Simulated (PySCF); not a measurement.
# triplet TiNH2Cl3 at 6 levels

Wanted: a comparison of 6 runs (U-wB97X/def2-SVP, UB3LYP/def2-SVP, UBHLYP/def2-SVP, UCAM-B3LYP/def2-SVP, UM06-2X/def2-SVP, UM06-L/def2-SVP) of triplet TiNH2Cl3. 

The calculation is run with PySCF 2.14.0.

## (1) The system as given

The species is TiNH2Cl3 (7 atoms), meant as a triplet with charge 0. As SMILES of the parent species, `[NH2][Ti]([Cl])([Cl])[Cl]`. Geometry: relaxed at PBE0-D4/def2-TZVP. That shape belongs to the parent species and isn't relaxed for this state.

Bond lengths: N1–Ti2 1.838 Å, Ti2–Cl3 2.181 Å, Ti2–Cl4 2.192 Å, Ti2–Cl5 2.181 Å, N1–H6 1.012 Å, N1–H7 1.012 Å. Angles: N1–Ti2–Cl3 107.1°, N1–Ti2–Cl4 109.3°, N1–Ti2–Cl5 107.2°, Cl3–Ti2–Cl4 109.6°, Cl3–Ti2–Cl5 114.1°, Cl4–Ti2–Cl5 109.4°, Ti2–N1–H6 124.2°, Ti2–N1–H7 124.2°, H6–N1–H7 111.5°.

## (2) The energy at U-wB97X/def2-SVP (run 1)

Contents of calc.py:

```python
from pyscf import gto, dft

mol = gto.M(
    atom='''
N   -0.676400   0.479600   0.813100
Ti   0.416000  -0.273300  -0.459100
Cl   1.922500  -1.442100   0.599700
Cl  -0.771400  -1.594700  -1.742800
Cl   1.232300   1.358700  -1.654500
H   -1.200200   1.334700   0.679200
H   -0.861700   0.068900   1.718900
''',
    verbose=3,
    basis='def2-svp',
    charge=0,
    spin=2,
    max_memory=1860,
)

mf = dft.UKS(mol, xc='wb97x')
mf.conv_tol = 1e-10
mf.grids.level = 5
mf.kernel()
if not mf.converged:
    mf = mf.newton().run(mf.mo_coeff, mf.mo_occ)

e_final = mf.e_tot
print('E = %.10f Eh' % e_final)
```

Launch:

```console
$ OMP_NUM_THREADS=1 python calc.py
```

Log:

```text
WARN: HOMO -0.084782191080953 >= LUMO -0.355306290592716

converged SCF energy = -2285.53434393921  <S^2> = 2.0087292  2S+1 = 3.0058139
E = -2285.5343439392 Eh
```

Run time: 2.5 min. Hardware: 1 thread of Arm Neoverse V2, shared host; peak memory 0.63 GiB.

## (3) A single-point energy at UB3LYP/def2-SVP (run 2)

Contents of run.py:

```python
from pyscf import gto, dft

system = gto.M(
    atom=[
    ('N', (-0.676400, 0.479600, 0.813100)),
    ('Ti', (0.416000, -0.273300, -0.459100)),
    ('Cl', (1.922500, -1.442100, 0.599700)),
    ('Cl', (-0.771400, -1.594700, -1.742800)),
    ('Cl', (1.232300, 1.358700, -1.654500)),
    ('H', (-1.200200, 1.334700, 0.679200)),
    ('H', (-0.861700, 0.068900, 1.718900)),
],
    basis='def2-svp',
    spin=2,
    charge=0,
    max_memory=1860,
    verbose=4,
)

myscf = dft.UKS(system)
myscf.xc = 'b3lyp'
myscf.conv_tol = 1e-10
myscf.grids.level = 5
myscf.kernel()
if not myscf.converged:
    myscf = myscf.newton().run(myscf.mo_coeff, myscf.mo_occ)

etot = myscf.e_tot
print('E = %.10f Eh' % etot)
```

Launch:

```console
$ OMP_NUM_THREADS=1 python run.py
```

Log:

```text
PySCF version 2.14.0

[... 61 lines left out ...]
[... the frontier-level lines of each cycle are left out ...]
[... 7 lines left out ...]
[... 11 lines left out ...]
[... 11 lines left out ...]
[... 11 lines left out ...]
[... 11 lines left out ...]
[... 11 lines left out ...]
[... 11 lines left out ...]
[... 11 lines left out ...]
[... 5 lines left out ...]

cycle= 18 E= -2285.62313122557  delta_E= -8.29e-10  |g|= 8.78e-06  |ddm|= 0.000109


cycle= 19 E= -2285.62313122601  delta_E= -4.46e-10  |g|= 4.39e-06  |ddm|= 9.8e-05


cycle= 20 E= -2285.62313122613  delta_E= -1.16e-10  |g|= 2.28e-06  |ddm|= 5.67e-05


cycle= 21 E= -2285.62313122618  delta_E= -4.55e-11  |g|= 1.77e-06  |ddm|= 2.56e-05


Extra cycle  E= -2285.6231312262  delta_E= -2.46e-11  |g|= 1.73e-06  |ddm|= 1.2e-05
converged SCF energy = -2285.6231312262  <S^2> = 2.0087437  2S+1 = 3.0058235
E = -2285.6231312262 Eh
```

Run time: 95 s. Hardware: 1 thread of Arm Neoverse V2, shared host; peak memory 0.63 GiB.

Runs 3 to 4 aren't shown in full; the table further down has their settings and results.

## (4) The energy at UM06-2X/def2-SVP (run 5)

Contents of calc.py:

```python
from pyscf import gto, dft

mol = gto.M(
    atom='''
N     -0.676400     0.479600     0.813100
Ti     0.416000    -0.273300    -0.459100
Cl     1.922500    -1.442100     0.599700
Cl    -0.771400    -1.594700    -1.742800
Cl     1.232300     1.358700    -1.654500
H     -1.200200     1.334700     0.679200
H     -0.861700     0.068900     1.718900
''',
    charge=0,
    verbose=3,
    basis='def2-svp',
    max_memory=1860,
    spin=2,
)

mf = dft.UKS(mol)
mf.xc = 'm06-2x'
mf.conv_tol = 1e-10
mf.grids.level = 5
mf.kernel()
if not mf.converged:
    mf = mf.newton().run(mf.mo_coeff, mf.mo_occ)

energy = mf.e_tot
print(f'total energy: {energy:.8f} hartree')
```

Launch:

```console
$ OMP_NUM_THREADS=1 python calc.py
```

Log:

```text
WARN: HOMO -0.0887914710348268 >= LUMO -0.35031880984149

converged SCF energy = -2285.45848020377  <S^2> = 2.0082836  2S+1 = 3.0055173
total energy: -2285.45848020 hartree
```

It took 4.6 min on 1 thread of Arm Neoverse V2, shared host; peak memory 0.64 GiB.

## (5) The energy at UM06-L/def2-SVP (run 6)

Contents of calc.py:

```python
from pyscf import gto, dft

mol = gto.M(
    atom='''
N   -0.676400   0.479600   0.813100
Ti   0.416000  -0.273300  -0.459100
Cl   1.922500  -1.442100   0.599700
Cl  -0.771400  -1.594700  -1.742800
Cl   1.232300   1.358700  -1.654500
H   -1.200200   1.334700   0.679200
H   -0.861700   0.068900   1.718900
''',
    verbose=4,
    basis='def2-svp',
    charge=0,
    spin=2,
    max_memory=1860,
)

myscf = dft.UKS(mol)
myscf.xc = 'm06-l'
myscf.conv_tol = 1e-10
myscf.grids.level = 5
myscf.kernel()
if not myscf.converged:
    myscf = myscf.newton().run(myscf.mo_coeff, myscf.mo_occ)

etot = myscf.e_tot
print('E(%s) = %.9f' % ('M06-L', etot))
```

Launch:

```console
$ OMP_NUM_THREADS=1 python calc.py
```

Log:

```text
PySCF version 2.14.0

[... 62 lines left out ...]
[... the frontier-level lines of each cycle are left out ...]
[... 11 lines left out ...]
[... 11 lines left out ...]
[... 11 lines left out ...]
[... 11 lines left out ...]
[... 11 lines left out ...]
[... 5 lines left out ...]

cycle= 13 E= -2285.56285773049  delta_E= -3.54e-08  |g|= 5.63e-05  |ddm|= 0.000317


cycle= 14 E= -2285.56285773303  delta_E= -2.54e-09  |g|= 1.63e-05  |ddm|= 0.000122


cycle= 15 E= -2285.56285773329  delta_E= -2.53e-10  |g|= 6.38e-06  |ddm|= 7.39e-05


cycle= 16 E= -2285.56285773331  delta_E= -2.64e-11  |g|= 2.68e-06  |ddm|= 1.13e-05


Extra cycle  E= -2285.56285773329  delta_E= 2.36e-11  |g|= 6.46e-06  |ddm|= 1.39e-05
converged SCF energy = -2285.56285773329  <S^2> = 2.0063761  2S+1 = 3.0042477
E(M06-L) = -2285.562857733
```

Wall time 2.5 min (1 thread of Arm Neoverse V2, shared host); peak memory 0.64 GiB.

## (6) Overview of the runs

```csv
run,level,energy (Eh),dipole moment (D),HOMO energy (eV),LUMO energy (eV),wall time
1,U-wB97X/def2-SVP,-2285.534344,7.07,-7.99,-4.64,2.5 min
2,UB3LYP/def2-SVP,-2285.623131,5.33,-4.89,–,95 s
3,UBHLYP/def2-SVP,-2285.500927,7.24,-7.46,-5.41,1.9 min
4,UCAM-B3LYP/def2-SVP,-2285.600680,6.47,-6.85,-5.54,2.4 min
5,UM06-2X/def2-SVP,-2285.458480,7.05,-7.43,-5.64,4.6 min
6,UM06-L/def2-SVP,-2285.562858,5.15,-3.47,–,2.5 min
```

## (7) Outcome

| quantity | value |
| --- | --- |
| run 6: total energy | -2285.56286 Eh |
| run 6: dipole moment | 5.15 D |
| run 6: HOMO energy (highest over α and β) | -3.47 eV |
| run 6: ⟨S²⟩ | 2.006 |

**Reading.** The dipole moment (its size) runs from 5.15 D (UM06-L/def2-SVP) to 7.24 D (UBHLYP/def2-SVP). Totals of different functionals can't be ranked against each other. All runs together took 16 min, the longest 4.6 min.
